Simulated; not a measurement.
# FCI/STO-3G run of NClO (nitrosyl chloride)

Aim: the electronic atomisation energy of NClO (nitrosyl chloride) at FCI/STO-3G, from 4 runs. 

The calculation is run with an electronic-structure code.

**1. Starting point**

NClO has 3 atoms, charge 0, and is taken as a singlet. As SMILES, `O=NCl`. The coordinates come from a GFN2-xTB relaxation.

Bond lengths: O1–N2 1.163 Å, N2–Cl3 1.793 Å. Angles: O1–N2–Cl3 115.6°.

**2. The energy at FCI/STO-3G**

File run.yaml:

```yaml
crystal:
  periodic: [false, false, false]
  atoms:
    - {symbol: O, position_ang: [0.995450, -0.326040, 0.512650]}
    - {symbol: N, position_ang: [0.005860, -0.551390, -0.056070]}
    - {symbol: Cl, position_ang: [-1.001310, 0.877440, -0.456580]}
basis:
  gaussian: {orbitals: STO-3G}
correlation: {method: fci, frozen_orbitals: {Cl: 5, "N": 1, O: 1}}
accuracy: high
```

The run is started by

```console
$ dft run run.yaml --threads 1 --pin off --max-ram 2610MiB --events-out events.jsonl --progress --plain --runs-dir runs
```

What it wrote:

```text
Warning: RAYON_NUM_THREADS=1 ignored (pool sized by the plan → 1); use --threads N
Functional definition: HF
  name "HF"
  exchange = exact_x
  correlation = 0
328 factors; integrals over basis functions are off by at most 3.2e-8 eV
mean field evaluation 1: about -15836.1807 eV, gradient 2.4e1 eV
mean field evaluation 2: about -15836.3012 eV, gradient 2.4e1 eV
mean field evaluation 4: about -15838.7561 eV, gradient 2.8e0 eV
mean field evaluation 8: about -15838.8422 eV, gradient 2.8e-2 eV
mean field evaluation 16: about -15838.8366 eV, gradient 1.4e-8 eV
mean field -15838.83660605 eV, -582.0665093234 hartree, gradient 1.4e-8 eV, S^2 0.000000; 0 other end points of the search recorded, 0 dependent functions left out; unrestricted orbitals would lower it
7 core orbitals not correlated: weight in the atoms' cores, before any rotation towards them, 1.000 or more for the frozen orbitals, at most 0.000 for the correlated occupied ones
reference -15838.83660605 eV, -582.0665093234 hartree; 9, 9 occupied and 3, 3 virtual orbitals, 328 factors
state -15843.43200048 eV, -582.2353869537 hartree
Total energy: -15843.43200048 eV, -582.2353869537 hartree
```

It took 0.42 s on 1 thread of Arm Neoverse V1, shared host.

**3. The Cl atom at the same level**

File job.yaml:

```yaml
crystal:
  periodic: [false, false, false]
  atoms:
    - {symbol: Cl, position_ang: [0.000000, 0.000000, 0.000000]}
basis:
  gaussian:
    orbitals: STO-3G
magnetization:
  spin_polarized: true
  initial_magnetization: 1
correlation:
  method: fci
  frozen_orbitals: {Cl: 5}
accuracy: high
```

Run the same way, it converges to -454.54219 Eh (log not shown).

**4. The N atom**

File run.yaml:

```yaml
crystal:
  periodic: [false, false, false]
  atoms:
    - symbol: "N"
      position_ang: [0.000000, 0.000000, 0.000000]
basis:
  gaussian:
    orbitals: STO-3G
magnetization:
  spin_polarized: true
  initial_magnetization: 3
correlation:
  method: fci
  frozen_orbitals: {"N": 1}
accuracy: high
```

Run the same way, it converges to -53.71901 Eh (log not shown).

**5. The O atom**

File input.yaml:

```yaml
crystal:
  periodic: [false, false, false]
  atoms:
    - symbol: O
      position_ang: [0.000000, 0.000000, 0.000000]
basis:
  gaussian:
    orbitals: STO-3G
magnetization:
  spin_polarized: true
  initial_magnetization: 2
correlation:
  method: fci
  frozen_orbitals: {O: 1}
accuracy: high
```

The run is started by

```console
$ dft run input.yaml --threads 1 --pin off --max-ram 2610MiB --events-out events.jsonl --progress --plain --runs-dir runs
```

What it wrote:

```text
Warning: RAYON_NUM_THREADS=1 ignored (pool sized by the plan → 1); use --threads N
Functional definition: HF
  name "HF"
  exchange = exact_x
  correlation = 0
15 factors; integrals over basis functions are off by at most 1.1e-9 eV
mean field evaluation 1: about -2008.3132 eV, gradient 1.7e-14 eV
mean field evaluation 2: about -2008.3132 eV, gradient 0.0e0 eV
mean field -2008.31323932 eV, -73.8041502613 hartree, gradient 0.0e0 eV, S^2 2.000000; 2 other end points of the search recorded, 0 dependent functions left out
mean field evaluation 4: about -2008.3132 eV, gradient 2.0e-12 eV
1 core orbitals not correlated: weight in the atoms' cores, before any rotation towards them, 1.000 or more for the frozen orbitals, at most 0.000 for the correlated occupied ones
reference -2008.31323932 eV, -73.8041502613 hartree; 4, 2 occupied and 0, 2 virtual orbitals, 15 factors
state -2008.31323932 eV, -73.8041502613 hartree
Total energy: -2008.31323932 eV, -73.8041502613 hartree
```

It took 0.04 s on 1 thread of Arm Neoverse V1, shared host.

**6. Summary of results**

At FCI/STO-3G, 7 core orbitals frozen:

| quantity | value |
| --- | --- |
| molecule: total energy | -582.23539 Eh |
| molecule: correlation energy (7 core orbitals frozen) | -168.9 mEh |
| Cl atom: total energy | -454.54219 Eh |
| Cl atom: correlation energy (5 core orbitals frozen) | 0.0 mEh |
| N atom: total energy | -53.71901 Eh |
| N atom: correlation energy (1 core orbital frozen) | 0.0 mEh |
| O atom: total energy | -73.80415 Eh |
| O atom: correlation energy (1 core orbital frozen) | 0.0 mEh |
| electronic atomisation energy | 4.627 eV |

In words: Taking the molecule apart into free atoms costs 4.63 eV (107 kcal/mol), before zero-point energy and without spin-orbit coupling. In a minimal basis such a difference can be off by several eV, whatever the method. The restricted solution (molecule) is unstable to spin breaking: an unrestricted one lies lower.
